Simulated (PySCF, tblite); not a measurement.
# C₃H₆F₃PSi: geometry, infrared bands and NMR shifts

Aim: predict the infrared bands and NMR shifts of C₃H₆F₃PSi (`FC(F)(F)P1C[C@H]1[SiH3]`).

Programs: tblite 0.8.0 and PySCF 2.14.0, with density-fitted response routines of our own. Each step states its level of theory. These are calculated values for one molecule in the gas phase, unless marked as measured. Atoms are numbered from 0 throughout.

### 1 Starting geometry

14 atoms, charge 0, multiplicity 1; geometry from: force field or distance geometry start.

Bonds of the start (Å): F0–C1 1.40, C1–F2 1.39, C1–F3 1.39, C1–P4 1.82, P4–C5 1.82, C5–C6 1.51, C6–Si7 1.86, C6–P4 1.86, C5–H8 1.10, C5–H9 1.11, C6–H10 1.12, Si7–H11 1.46, Si7–H12 1.46, Si7–H13 1.47.

### 2 Optimising the geometry with GFN2-xTB

Job settings and geometry (Å):

```
{"job": {"kind": "relax", "xc": "GFN2-xTB", "basis": "xTB"}, "charge": 0, "multiplicity": 1}
F      2.188100    -1.187700     1.116900
C      2.319900    -0.579300    -0.133700
F      2.664100    -1.622800    -0.991600
F      3.411700     0.286300    -0.165100
P      0.776500     0.157000    -0.763200
C     -0.126000     1.506200     0.054600
C     -0.593200     0.144900     0.497100
Si    -2.166000    -0.549600    -0.202800
H      0.310400     2.142000     0.838900
H     -0.883700     2.029500    -0.573600
H     -0.303700    -0.139000     1.540800
H     -3.321600     0.136100     0.369200
H     -2.115800    -0.327000    -1.647100
H     -2.161300    -1.997000     0.037300
```

Command:

```
$ OMP_NUM_THREADS=1 python probes_run.py task.json out
```

This one command runs all jobs of the session in turn.

The program printed:

```text
step      E/eV     max force
  0    -758.31852    3.115
  1    -758.65766    1.639
  2    -758.75608    1.006
  3    -758.80486    0.935
  4    -758.84773    0.388
  5    -758.86264    0.374
  6    -758.89401    0.541
  7    -758.92187    0.648
  8    -758.95430    0.444
  9    -758.98229    0.475
 10    -759.00855    0.563
 11    -759.03322    0.625
 12    -759.05809    0.568
 13    -759.08168    0.437
 14    -759.10475    0.503
 15    -759.12701    0.601
 16    -759.14694    0.531
 17    -759.16294    0.370
 18    -759.17326    0.261
 19    -759.17958    0.211
 20    -759.18490    0.190
 21    -759.19011    0.170
 22    -759.19501    0.175
 23    -759.19961    0.175
 24    -759.20433    0.197
 25    -759.20974    0.167
 26    -759.21596    0.205
 27    -759.22182    0.193
 28    -759.22616    0.149
 29    -759.22950    0.147
 30    -759.23204    0.128
 31    -759.23424    0.127
 32    -759.23648    0.165
 33    -759.23855    0.110
 34    -759.24051    0.123
 35    -759.24267    0.137
 36    -759.24499    0.135
 37    -759.24732    0.148
 38    -759.24955    0.122
 39    -759.25157    0.112
 40    -759.25299    0.083
 41    -759.25389    0.079
 42    -759.25455    0.075
 43    -759.25520    0.067
 44    -759.25604    0.095
 45    -759.25710    0.098
 46    -759.25816    0.064
 47    -759.25894    0.067
 48    -759.25942    0.046
 49    -759.25970    0.044
 50    -759.25986    0.036
 51    -759.25997    0.024
 52    -759.26007    0.031
 53    -759.26018    0.034
 54    -759.26031    0.026
 55    -759.26042    0.023
 56    -759.26051    0.024
 57    -759.26058    0.021
 58    -759.26064    0.020
 59    -759.26071    0.019
 60    -759.26077    0.021
 61    -759.26084    0.021
 62    -759.26092    0.020
 63    -759.26102    0.028
 64    -759.26115    0.031
 65    -759.26132    0.034
 66    -759.26150    0.038
 67    -759.26167    0.037
 68    -759.26181    0.029
 69    -759.26195    0.031
 70    -759.26214    0.034
 71    -759.26238    0.037
 72    -759.26266    0.044
 73    -759.26298    0.052
 74    -759.26332    0.061
 75    -759.26362    0.051
 76    -759.26380    0.030
 77    -759.26389    0.031
 78    -759.26397    0.027
 79    -759.26408    0.028
 80    -759.26444    0.048
 81    -759.26472    0.052
 82    -759.26503    0.044
 83    -759.26522    0.035
 84    -759.26544    0.040
 85    -759.26577    0.057
 86    -759.26630    0.072
 87    -759.26685    0.084
 88    -759.26620    0.177
 89    -759.26793    0.081
 90    -759.26849    0.051
 91    -759.26933    0.043
 92    -759.27045    0.170
 93    -759.27105    0.043
 94    -759.27132    0.027
 95    -759.27153    0.067
 96    -759.27166    0.048
 97    -759.27207    0.044
 98    -759.27238    0.040
 99    -759.27267    0.031
100    -759.27276    0.042
101    -759.27284    0.022
102    -759.27289    0.054
103    -759.27301    0.036
104    -759.27312    0.027
105    -759.27329    0.032
106    -759.27337    0.030
107    -759.27349    0.024
108    -759.27356    0.020
109    -759.27360    0.009
```

The steps of the relaxation: (not every step is listed)

| step | energy from step 0 (eV) | largest force (eV/Å) |
| --- | --- | --- |
| 0 | 0.0000 | 3.1150 |
| 1 | -0.3391 | 1.6394 |
| 2 | -0.4376 | 1.0061 |
| 3 | -0.4863 | 0.9346 |
| 4 | -0.5292 | 0.3878 |
| 5 | -0.5441 | 0.3737 |
| 6 | -0.5755 | 0.5411 |
| 7 | -0.6033 | 0.6485 |
| 8 | -0.6358 | 0.4440 |
| 17 | -0.8444 | 0.3695 |
| 26 | -0.8974 | 0.2055 |
| 35 | -0.9241 | 0.1367 |
| 44 | -0.9375 | 0.0948 |
| 53 | -0.9417 | 0.0339 |
| 62 | -0.9424 | 0.0198 |
| 71 | -0.9439 | 0.0374 |
| 80 | -0.9459 | 0.0482 |
| 89 | -0.9494 | 0.0812 |
| 98 | -0.9539 | 0.0405 |
| 104 | -0.9546 | 0.0269 |
| 105 | -0.9548 | 0.0320 |
| 106 | -0.9548 | 0.0297 |
| 107 | -0.9550 | 0.0240 |
| 108 | -0.9550 | 0.0204 |
| 109 | -0.9551 | 0.0094 |

Close pairs (by a distance rule), those that changed most:

| bond | before (Å) | after (Å) | change (Å) |
| --- | --- | --- | --- |
| C1–P4 | 1.822 | 1.902 | +0.080 |
| F0–C1 | 1.397 | 1.342 | -0.055 |
| C1–F3 | 1.394 | 1.342 | -0.051 |
| C1–F2 | 1.394 | 1.343 | -0.051 |
| C6–Si7 | 1.856 | 1.895 | +0.038 |
| C6–H10 | 1.120 | 1.085 | -0.034 |
| C5–H9 | 1.115 | 1.082 | -0.032 |
| P4–C5 | 1.818 | 1.836 | +0.018 |

The end geometry stands in the next job.

### 3 Infrared spectrum with GFN2-xTB

Job settings and geometry (Å):

```
{"job": {"kind": "ir", "xc": "GFN2-xTB", "basis": "xTB"}, "charge": 0, "multiplicity": 1}
F      2.191169    -0.105441     1.268982
C      2.274518    -0.365014    -0.045166
F      2.582269    -1.667808    -0.154554
F      3.333649     0.322520    -0.501010
P      0.730226     0.030080    -1.082313
C     -0.001330     1.277803     0.048245
C     -0.520669    -0.114147     0.271126
Si    -2.289869    -0.549476    -0.248687
H      0.643653     1.726451     0.793842
H     -0.663012     1.987037    -0.431922
H     -0.157297    -0.614181     1.163116
H     -3.174883    -0.075207     0.817243
H     -2.568636     0.144428    -1.506154
H     -2.380466    -1.997519    -0.414913
```

The program printed:

```text
mode    cm-1     km/mol
  1      19.1      0.05
  2      84.3      0.05
  3      97.5      1.08
  4     129.2      0.83
  5     189.5      4.69
  6     237.9      0.12
  7     260.7      1.21
  8     327.5      1.95
  9     404.4     31.09
 10     470.1      6.28
 11     472.9      9.26
 12     515.0     35.31
 13     544.3     48.86
 14     657.4     26.90
 15     669.9     21.25
 16     690.8     13.33
 17     757.8    163.67
 18     768.8    140.25
 19     776.4     19.61
 20     782.8    487.64
 21     847.3      6.47
 22     903.8     18.03
 23    1001.7      2.98
 24    1021.6     31.64
 25    1042.6    247.25
 26    1048.9    216.21
 27    1080.5    173.19
 28    1144.8     15.76
 29    1232.7     32.32
 30    1417.5      1.31
 31    2265.2    248.23
 32    2274.7    260.62
 33    2299.0    276.46
 34    3011.8      4.89
 35    3040.9      2.00
 36    3058.0      7.98
```

Which atoms move in the most intense modes:

| cm⁻¹ | km/mol | atoms |
| --- | --- | --- |
| 758 | 163.7 | H13 45 %, H11 40 % |
| 783 | 487.6 | H12 28 %, H11 26 %, H13 26 %, Si7 14 % |
| 1043 | 247.2 | C1 69 %, F2 16 %, F3 11 % |
| 1049 | 216.2 | C1 61 %, F3 10 % |
| 1080 | 173.2 | C1 69 %, F0 16 % |
| 2265 | 248.2 | H11 95 % |
| 2275 | 260.6 | H12 94 % |
| 2299 | 276.5 | H13 96 % |

### 4 Shielding tensors: PBE0/pcSseg-1

Same as in step 3 but for these lines:

```diff
@@ -1,2 +1,2 @@
-{"job": {"kind": "ir", "xc": "GFN2-xTB", "basis": "xTB"}, "charge": 0, "multiplicity": 1}
+{"job": {"kind": "nmr", "xc": "PBE0", "basis": "pcSseg-1"}, "charge": 0, "multiplicity": 1}
 F      2.191169    -0.105441     1.268982
```

Method: GIAO PBE0/pcSseg-1 NMR shielding, non-relativistic, gas phase.

The program printed:

```text
coarse grid: 13488 points
cycle   1  E = -1047.3417645130  dE =  1.077e+00  |g| = 8.810e-01  |ddm| = 3.445e+00
cycle   2  E = -1047.1602576332  dE =  1.815e-01  |g| = 1.377e+00  |ddm| = 1.176e+00
cycle   3  E = -1047.4776445886  dE = -3.174e-01  |g| = 5.354e-02  |ddm| = 8.098e-01
cycle   4  E = -1047.4779697143  dE = -3.251e-04  |g| = 4.304e-02  |ddm| = 1.422e-01
cycle   5  E = -1047.4784716678  dE = -5.020e-04  |g| = 1.141e-02  |ddm| = 6.109e-02
cycle   6  E = -1047.4784990181  dE = -2.735e-05  |g| = 2.115e-03  |ddm| = 1.073e-02
cycle   7  E = -1047.4785000713  dE = -1.053e-06  |g| = 3.977e-04  |ddm| = 2.715e-03
final grid: 124520 points
cycle   8  E = -1047.5462657473  dE = -4.451e-05  |g| = 7.982e-03  |ddm| = 2.434e-02
cycle   9  E = -1047.5462468254  dE =  1.892e-05  |g| = 1.200e-02  |ddm| = 1.660e-02
cycle  10  E = -1047.5462805116  dE = -3.369e-05  |g| = 8.166e-04  |ddm| = 1.144e-02
cycle  11  E = -1047.5462806497  dE = -1.381e-07  |g| = 3.946e-04  |ddm| = 1.278e-03
cycle  12  E = -1047.5462806816  dE = -3.192e-08  |g| = 9.730e-05  |ddm| = 3.431e-04
cycle  13  E = -1047.5462806830  dE = -1.362e-09  |g| = 2.136e-05  |ddm| = 6.905e-05
cycle  14  E = -1047.5462806831  dE = -8.686e-11  |g| = 5.033e-06  |ddm| = 2.943e-05
converged SCF energy = -1047.5462806831

GIAO shielding tensors (ppm)
atom      isotropic    diamagn.    paramagn.     s11        s22        s33       span
  0 F      262.986     477.202    -214.216    170.518    275.993    342.446    171.928
  1 C       46.104     250.799    -204.695     37.178     38.982     62.153     24.975
  2 F      233.775     473.299    -239.524    138.140    231.567    331.618    193.478
  3 F      234.789     471.419    -236.630    137.380    235.608    331.380    193.999
  4 P      555.248     965.545    -410.297    327.901    361.314    976.530    648.629
  5 C      174.287     255.478     -81.192    150.939    170.615    201.306     50.366
  6 C      186.152     259.981     -73.828    155.811    187.348    215.299     59.488
  7 Si     413.309     879.418    -466.109    383.859    396.202    459.867     76.007
  8 H       29.872      31.498      -1.626     23.367     27.605     38.644     15.277
  9 H       30.845      31.551      -0.706     24.550     26.658     41.327     16.778
 10 H       30.802      33.451      -2.649     22.926     29.364     40.115     17.189
 11 H       27.367      28.251      -0.884     23.238     25.170     33.694     10.456
 12 H       28.492      28.767      -0.275     24.421     27.006     34.049      9.629
 13 H       27.403      28.309      -0.906     23.349     25.429     33.429     10.080
```

It took 88 s on 1 thread, shared host.

Shifts follow as δ = σ(reference) − σ, with reference shieldings (ppm) from runs at the same level and on the same kind of geometry: ¹H TMS 31.72, ¹³C TMS 186.9, ²⁹Si TMS 349.2, ¹⁹F CFCl3 170.9, ³¹P H3PO4 318.4. The references are single molecules in the gas phase. Atoms listed in one row are averaged.

| atoms | environment | σ (ppm) | δ (ppm) | δ scaled to CDCl3 |
| --- | --- | --- | --- | --- |
| C1 | CF3 carbon | 46.1 | 140.8 | 135.5 |
| C5 | three-membered-ring carbon | 174.3 | 12.6 | 10.4 |
| C6 | three-membered-ring carbon | 186.2 | 0.8 | -1.2 |
| H11, H12, H13 | hydrogen on a silicon bonded to C | 27.75 | 3.96 | – |
| H8 | hydrogen on a three-membered-ring carbon | 29.87 | 1.85 | 1.84 |
| H10 | hydrogen on a three-membered-ring carbon | 30.80 | 0.92 | 0.97 |
| H9 | hydrogen on a three-membered-ring carbon | 30.85 | 0.87 | 0.93 |
| F0, F2, F3 | fluorine of a CF3 group | 243.8 | -72.9 | – |
| P4 | phosphorus bonded to 3 C, in a 3-membered ring | 555.2 | -236.9 | – |
| Si7 | silicon bonded to C, 3 H | 413.3 | -64.2 | – |

The scaled column applies a straight-line fit of computed shieldings to shifts measured in CDCl3, and one for carbons that bear F (root-mean-square error 0.16 ppm for H, 1.9 ppm for C).

The run also stored atomic charges by several schemes (e):

| atoms | Mulliken | IAO | Hirshfeld | ESP fit |
| --- | --- | --- | --- | --- |
| F0, F2, F3 | -0.27 | -0.28 | -0.10 | -0.22 |
| C1 | 0.58 | 0.63 | 0.21 | 0.68 |
| P4 | 0.34 | 0.39 | 0.11 | -0.13 |
| C5 | -0.33 | -0.42 | -0.12 | -0.32 |
| C6 | -0.67 | -0.54 | -0.16 | -0.20 |
| Si7 | 0.58 | 0.62 | 0.32 | 0.32 |

Mayer bond orders: F0–C1 0.96, C1–F2 0.98, C1–F3 0.99, C1–P4 0.89, P4–C5 0.93, C5–C6 0.93, C6–Si7 0.84, C6–P4 0.92.

Ring of atoms P4, C5, C6: NICS(0) -39.6, NICS(1) -10.2, NICS(1)zz -27.2 ppm.

In rings of three or four atoms NICS is ruled by the nearby σ bonds, so it says little on aromaticity.

Orbitals, density, ELF and potential are computed afterwards from the orbital file.

Frontier orbitals at PBE0/pcSseg-1, with the share of their density that lies nearest to each atom:

| orbital | energy (eV) | lies on |
| --- | --- | --- |
| HOMO | -8.10 | P4 52 %; C5 14 %; C6 10 % |
| LUMO | -0.15 | P4 39 %; C6 16 %; C5 7 % |

ELF in a plane through or near 6 of the atoms.

Values, 10 rows by 14 columns:
```
0.00 0.00 0.00 0.00 0.00 0.00 0.00 0.00 0.00 0.00 0.00 0.00 0.00 0.00
0.00 0.00 0.00 0.00 0.01 0.00 0.00 0.00 0.00 0.08 0.12 0.00 0.00 0.00
0.00 0.00 0.00 0.27 0.54 0.27 0.00 0.00 0.06 1.00 1.00 0.55 0.00 0.00
0.00 0.00 0.02 0.78 0.35 0.36 0.06 0.14 0.09 0.99 1.00 0.53 0.00 0.00
0.00 0.00 0.32 0.26 0.26 0.83 0.57 0.80 0.84 0.50 0.11 0.17 0.01 0.00
0.00 0.01 0.64 0.82 0.39 0.70 0.37 0.63 0.75 0.14 0.32 0.25 0.02 0.00
0.00 0.00 0.15 0.46 0.03 0.14 0.71 0.27 0.34 0.03 0.14 0.04 0.00 0.00
0.00 0.00 0.00 0.00 0.00 0.14 0.44 0.95 0.99 0.03 0.00 0.00 0.00 0.00
0.00 0.00 0.00 0.00 0.00 0.00 0.02 0.27 0.44 0.00 0.00 0.00 0.00 0.00
0.00 0.00 0.00 0.00 0.00 0.00 0.00 0.00 0.00 0.00 0.00 0.00 0.00 0.00
```
The map spans 11.8 Å across and 9.2 Å up, centred on the molecule. Atoms in the plane (x, y in Å): C1 (-2.3, 0.5), F2 (-2.5, 1.8), C5 (-0.1, -1.3), Si7 (2.3, 0.5), H9 (0.6, -2.0), H13 (2.5, 1.9).

On the surface of density 0.002 e/bohr³ the electrostatic potential runs from -0.59 V near F2 to 1.25 V near H13.

### 5 Results

| quantity | value |
| --- | --- |
| strongest single infrared mode (GFN2-xTB) | 783 cm⁻¹, 488 km/mol |
| zero-point energy (GFN2-xTB) | 50.8 kcal/mol |
| ¹³C shifts against TMS (PBE0/pcSseg-1) | 140.8, 12.6, 0.8 ppm |
| ¹H shifts against TMS (PBE0/pcSseg-1) | 3.96, 1.85, 0.92, 0.87 ppm |
| ¹⁹F shifts against CFCl3 (PBE0/pcSseg-1) | -72.9 ppm |
| ³¹P shifts against H3PO4 (PBE0/pcSseg-1) | -236.9 ppm |
| ²⁹Si shifts against TMS (PBE0/pcSseg-1) | -64.2 ppm |
| surface potential, least and greatest | -0.59 V and 1.25 V |

**Reading.** Relaxing lowered the energy by 0.955 eV in 109 steps; the bonded pair that moved most is C1–P4, from 1.822 to 1.902 Å. No mode is imaginary among the 36: a minimum at this level. The strongest single mode, at 783 cm⁻¹, moves mainly H12, H11 and H13. GFN2-xTB is a fitted tight-binding method: band positions and strengths are rough. Its intensities can rank the bands wrongly. At PBE0/pcSseg-1: The widest tensor belongs to P4: span 649 ppm, with a paramagnetic part of -410 ppm.
